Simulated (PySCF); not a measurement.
# CH6OSn (SMILES C[O][SnH3]): levels of theory compared

Aim: a comparison of 3 runs (HF/3-21G, SVWN5/def2-SVP, CCSD(T)/def2-SVP) of CH6OSn. 

The results are computed with PySCF 2.14.0.

## 1. The structure to begin with

CH6OSn has 9 atoms, charge 0, and is taken as a singlet. As SMILES, `C[O][SnH3]`. The coordinates come from a PBE0-D4/def2-TZVP relaxation.

Bond lengths: C1–O2 1.402 Å, O2–Sn3 1.967 Å, C1–H4 1.094 Å, C1–H5 1.100 Å, C1–H6 1.100 Å, Sn3–H7 1.709 Å, Sn3–H8 1.698 Å, Sn3–H9 1.709 Å. Some angles: C1–O2–Sn3 119.0°, O2–C1–H4 108.4°, O2–C1–H5 112.6°, O2–C1–H6 112.6°, O2–Sn3–H7 107.4°, O2–Sn3–H8 103.8°, O2–Sn3–H9 107.4°, H4–C1–H5 107.6°, H4–C1–H6 107.6°, H5–C1–H6 107.8°.

## 2. Energy and gradient at HF/3-21G (run 1)

mol.xyz reads:

```xyz
9

C     -0.533200     0.917600    -0.990200
O     -0.721100    -0.364900    -0.454600
Sn     0.487800    -0.993700     0.964600
H     -1.293900     1.085300    -1.758800
H      0.451500     1.037700    -1.465400
H     -0.642000     1.711200    -0.236400
H      2.074800    -0.974500     0.329600
H     -0.077200    -2.556000     1.316300
H      0.341900     0.090800     2.277900
```

job.py reads:

```python
# C[O][SnH3]
from pyscf import gto, scf

mol = gto.M(
    atom='mol.xyz',
    basis='3-21g',
    verbose=4,
    max_memory=1860,
)

mf = scf.RHF(mol)
mf.conv_tol = 1e-10
mf.kernel()
if not mf.converged:
    mf = mf.newton().run(mf.mo_coeff, mf.mo_occ)

e_tot = mf.e_tot
print('Final energy', e_tot)
grad = mf.nuc_grad_method().kernel()
dip = mf.dip_moment()
pop, q = mf.mulliken_pop()
```

Launch:

```
$ OMP_NUM_THREADS=1 python job.py
```

Standard output:

```text
PySCF version 2.14.0

[... 63 lines left out ...]
converged SCF energy = -6111.83364508717
Final energy -6111.833645087174
[... 11 lines left out ...]
Dipole moment(X, Y, Z, Debye):  1.52394,  0.62079,  1.01477
[... 32 lines left out ...]
pop of  2 Sn 4py          1.98301
pop of  2 Sn 4pz          1.98200
pop of  2 Sn 5px          0.45693
pop of  2 Sn 5py          0.51466
pop of  2 Sn 5pz          0.43177
pop of  2 Sn 6px          0.10297
pop of  2 Sn 6py          0.12650
pop of  2 Sn 6pz          0.08750
pop of  2 Sn 3dxy         1.99966
pop of  2 Sn 3dyz         1.99941
pop of  2 Sn 3dz^2        1.99970
pop of  2 Sn 3dxz         1.99913
pop of  2 Sn 3dx2-y2      1.99938
pop of  2 Sn 4dxy         1.99768
pop of  2 Sn 4dyz         1.99639
pop of  2 Sn 4dz^2        1.99830
pop of  2 Sn 4dxz         1.99618
pop of  2 Sn 4dx2-y2      1.99572
pop of  3 H 1s            0.48083
pop of  3 H 2s            0.31781
pop of  4 H 1s            0.48394
pop of  4 H 2s            0.36091
pop of  5 H 1s            0.48394
pop of  5 H 2s            0.36089
pop of  6 H 1s            0.39223
pop of  6 H 2s            0.86480
pop of  7 H 1s            0.39370
pop of  7 H 2s            0.84829
pop of  8 H 1s            0.39222
pop of  8 H 2s            0.86480
 ** Mulliken atomic charges  **
charge of    0C =     -0.22927
charge of    1O =     -0.80992
charge of    2Sn =      1.28356
charge of    3H =      0.20137
charge of    4H =      0.15515
charge of    5H =      0.15517
charge of    6H =     -0.25703
charge of    7H =     -0.24200
charge of    8H =     -0.25702
```

Run time: 1.8 s. Hardware: 1 thread of AMD EPYC 9R45 (Zen 5), shared host; peak memory 0.13 GiB.

## 3. Energy and gradient at SVWN5/def2-SVP (core potential) (run 2)

job.py reads:

```python
import pyscf.grad
from pyscf import gto, dft

system = gto.Mole()
system.atom = '''
C     -1.007602     1.734013    -1.871207
O     -1.362682    -0.689561    -0.859069
Sn     0.921808    -1.877821     1.822830
H     -2.445117     2.050920    -3.323650
H      0.853211     1.960969    -2.769205
H     -1.213204     3.233699    -0.446731
H      3.920804    -1.841538     0.622854
H     -0.145887    -4.830140     2.487446
H      0.646097     0.171587     4.304607
'''
system.ecp = {'Sn': 'def2-svp'}
system.verbose = 3
system.spin = 0
system.basis = 'def2-svp'
system.unit = 'bohr'
system.max_memory = 1860
system.build()

mf = dft.RKS(system, xc='svwn')
mf.grids.level = 5
mf.conv_tol = 1e-10
mf.kernel()
if not mf.converged:
    mf = mf.newton().run(mf.mo_coeff, mf.mo_occ)

e_tot = mf.e_tot
print(f'total energy: {e_tot:.8f} hartree')
grad = mf.Gradients().kernel()
mf.analyze()
```

Launch:

```
$ OMP_NUM_THREADS=1 python job.py
```

Standard output:

```text
converged SCF energy = -329.822894766002
[... 13 lines left out ...]
MO #4   energy= -3.26976618642126  occ= 2
[... 7 lines left out ...]
MO #12  energy= -0.860691692183529 occ= 2
[... 7 lines left out ...]
MO #20  energy= -0.239827383319387 occ= 2
[... 7 lines left out ...]
MO #28  energy= 0.109356853799802  occ= 0
[... 7 lines left out ...]
MO #36  energy= 0.401156560258721  occ= 0
[... 7 lines left out ...]
MO #44  energy= 0.618909877087631  occ= 0
[... 7 lines left out ...]
MO #52  energy= 1.19663071764882   occ= 0
[... 7 lines left out ...]
MO #60  energy= 1.56988822672444   occ= 0
[... 7 lines left out ...]
MO #68  energy= 1.86137645932456   occ= 0
[... 7 lines left out ...]
MO #76  energy= 2.75554478662491   occ= 0
[... 7 lines left out ...]
MO #84  energy= 51.6471861529094   occ= 0
[... 10 lines left out ...]
Dipole moment(X, Y, Z, Debye):  1.09009,  0.40943,  0.74478
```

Run time: 7.8 s. Hardware: 1 thread of AMD EPYC 9R45 (Zen 5), shared host; peak memory 0.46 GiB.

## 4. The energy at CCSD(T)/def2-SVP (core potential) (run 3)

input.py reads:

```python
from pyscf import gto, scf, cc

mol = gto.Mole()
mol.atom = '''
C   -0.533200   0.917600  -0.990200
O   -0.721100  -0.364900  -0.454600
Sn   0.487800  -0.993700   0.964600
H   -1.293900   1.085300  -1.758800
H    0.451500   1.037700  -1.465400
H   -0.642000   1.711200  -0.236400
H    2.074800  -0.974500   0.329600
H   -0.077200  -2.556000   1.316300
H    0.341900   0.090800   2.277900
'''
mol.basis = 'def2-svp'
mol.max_memory = 1860
mol.verbose = 3
mol.ecp = {'Sn': 'def2-svp'}
mol.spin = 0
mol.build()

mf = scf.RHF(mol)
mf.conv_tol = 1e-10
mf.kernel()
if not mf.converged:
    mf = mf.newton().run(mf.mo_coeff, mf.mo_occ)

mycc = cc.CCSD(mf, frozen=6)
mycc.kernel()
e_t = mycc.ccsd_t()
etot = mycc.e_tot + e_t
print('Final energy', etot)
mf.analyze()
```

Launch:

```
$ OMP_NUM_THREADS=1 python input.py
```

Standard output:

```text
converged SCF energy = -329.444141718749
E(CCSD) = -329.9374644197778  E_corr = -0.4933227010289709
CCSD(T) correction = -0.0122209714551037
Final energy -329.9496853912329
**** MO energy ****
MO #1   energy= -20.5188705015186  occ= 2
MO #2   energy= -11.2712626431865  occ= 2
MO #3   energy= -5.87862498624013  occ= 2
MO #4   energy= -4.06939579140864  occ= 2
MO #5   energy= -4.06772752729778  occ= 2
MO #6   energy= -4.0675369490199   occ= 2
MO #7   energy= -1.36263184440394  occ= 2
MO #8   energy= -1.33735271269541  occ= 2
MO #9   energy= -1.33713778756975  occ= 2
MO #10  energy= -1.33148686939259  occ= 2
MO #11  energy= -1.33102476190165  occ= 2
MO #12  energy= -1.26420468732376  occ= 2
MO #13  energy= -0.887383877407355 occ= 2
MO #14  energy= -0.690052682380458 occ= 2
MO #15  energy= -0.60958771208618  occ= 2
MO #16  energy= -0.5974277830207   occ= 2
MO #17  energy= -0.568423692009816 occ= 2
MO #18  energy= -0.466166394178944 occ= 2
MO #19  energy= -0.458445790371688 occ= 2
MO #20  energy= -0.429803497283812 occ= 2
MO #21  energy= -0.416006300123449 occ= 2
MO #22  energy= 0.10466005498834   occ= 0
MO #23  energy= 0.159794467844517  occ= 0
MO #24  energy= 0.160804356455382  occ= 0
MO #25  energy= 0.170147226358862  occ= 0
MO #26  energy= 0.210960854415653  occ= 0
MO #27  energy= 0.26954390754412   occ= 0
MO #28  energy= 0.269638468291003  occ= 0
MO #29  energy= 0.295327483135438  occ= 0
MO #30  energy= 0.34733427769232   occ= 0
MO #31  energy= 0.35074809102331   occ= 0
MO #32  energy= 0.40060977229734   occ= 0
MO #33  energy= 0.448593235787293  occ= 0
MO #34  energy= 0.500769302239522  occ= 0
MO #35  energy= 0.521370233442432  occ= 0
MO #36  energy= 0.591419959738304  occ= 0
MO #37  energy= 0.600219855726416  occ= 0
MO #38  energy= 0.67114301957521   occ= 0
MO #39  energy= 0.673653407082962  occ= 0
MO #40  energy= 0.696113838872073  occ= 0
MO #41  energy= 0.833466832467685  occ= 0
MO #42  energy= 0.879372182619348  occ= 0
MO #43  energy= 0.900341921654541  occ= 0
MO #44  energy= 0.900446928939421  occ= 0
MO #45  energy= 0.913037303838428  occ= 0
MO #46  energy= 0.97242334072541   occ= 0
MO #47  energy= 0.985261889568128  occ= 0
MO #48  energy= 1.06263048826238   occ= 0
MO #49  energy= 1.29311482702713   occ= 0
MO #50  energy= 1.31369349314843   occ= 0
MO #51  energy= 1.44596586951414   occ= 0
MO #52  energy= 1.53029860958284   occ= 0
MO #53  energy= 1.61772517206841   occ= 0
MO #54  energy= 1.69344796997662   occ= 0
MO #55  energy= 1.72166963292322   occ= 0
MO #56  energy= 1.77259610170582   occ= 0
MO #57  energy= 1.79749496148126   occ= 0
MO #58  energy= 1.80794855107719   occ= 0
MO #59  energy= 1.8878099964111    occ= 0
MO #60  energy= 1.90230232612423   occ= 0
MO #61  energy= 1.94417256893895   occ= 0
MO #62  energy= 2.01174426747959   occ= 0
MO #63  energy= 2.02593622892012   occ= 0
MO #64  energy= 2.0574600814346    occ= 0
MO #65  energy= 2.12376455720661   occ= 0
MO #66  energy= 2.17619693689469   occ= 0
MO #67  energy= 2.19405511815701   occ= 0
MO #68  energy= 2.20367917047545   occ= 0
MO #69  energy= 2.23698629494858   occ= 0
MO #70  energy= 2.56010883620764   occ= 0
MO #71  energy= 2.64866183135802   occ= 0
MO #72  energy= 2.66601434684993   occ= 0
MO #73  energy= 3.0132216593682    occ= 0
MO #74  energy= 3.02888674396337   occ= 0
MO #75  energy= 3.06712801876319   occ= 0
MO #76  energy= 3.205494433511     occ= 0
MO #77  energy= 3.29518553105237   occ= 0
MO #78  energy= 3.43741359972794   occ= 0
MO #79  energy= 3.45124663017944   occ= 0
MO #80  energy= 3.78535195773124   occ= 0
MO #81  energy= 15.3768868990738   occ= 0
MO #82  energy= 15.4425306336412   occ= 0
MO #83  energy= 15.7935831229941   occ= 0
MO #84  energy= 52.4628282840319   occ= 0
 ** Mulliken atomic charges  **
charge of    0C =      0.00255
charge of    1O =     -1.02806
charge of    2Sn =      2.65389
charge of    3H =      0.07982
charge of    4H =      0.05481
charge of    5H =      0.05487
charge of    6H =     -0.60762
charge of    7H =     -0.59623
charge of    8H =     -0.61404
Dipole moment(X, Y, Z, Debye):  1.43682,  0.44834,  1.03172
```

Run time: 12 s. Hardware: 1 thread of AMD EPYC 9R45 (Zen 5), shared host; peak memory 0.44 GiB.

## 5. Overview of the runs

```
run                              level  core potential  integration grid   energy (Eh)  dipole moment (D) of the reference  HOMO energy (eV)  LUMO energy (eV)  wall time
  1                           HF/3-21G               –                 –  -6111.833645                                1.93            -10.97              3.18      1.8 s
  2    SVWN5/def2-SVP (core potential)        def2-svp                 5   -329.822895                                1.38             -5.80             -1.12      7.8 s
  3  CCSD(T)/def2-SVP (core potential)        def2-svp                 –   -329.949685                                1.82            -11.32              2.85       12 s
```

## 6. Outcome

| quantity | value |
| --- | --- |
| run 3: total energy | -329.94969 Eh |
| run 3: dipole moment (Hartree–Fock density) | 1.82 D |
| run 3: HOMO energy (Hartree–Fock orbitals) | -11.32 eV |
| run 3: LUMO energy (Hartree–Fock orbitals) | 2.85 eV |
| run 3: HOMO–LUMO gap (Hartree–Fock orbitals) | 14.17 eV |
| run 3: correlation energy (6 core orbitals frozen) | -505.5 mEh |
| run 3: (T) correction | -12.22 mEh |
| run 3: T1 diagnostic | 0.011 |

In words: Some runs of one species differ in core potentials or relativity; totals across that change don't compare. In run 1 relativity is left out where basis or elements ask for it. All runs together took 22 s, the longest 12 s.
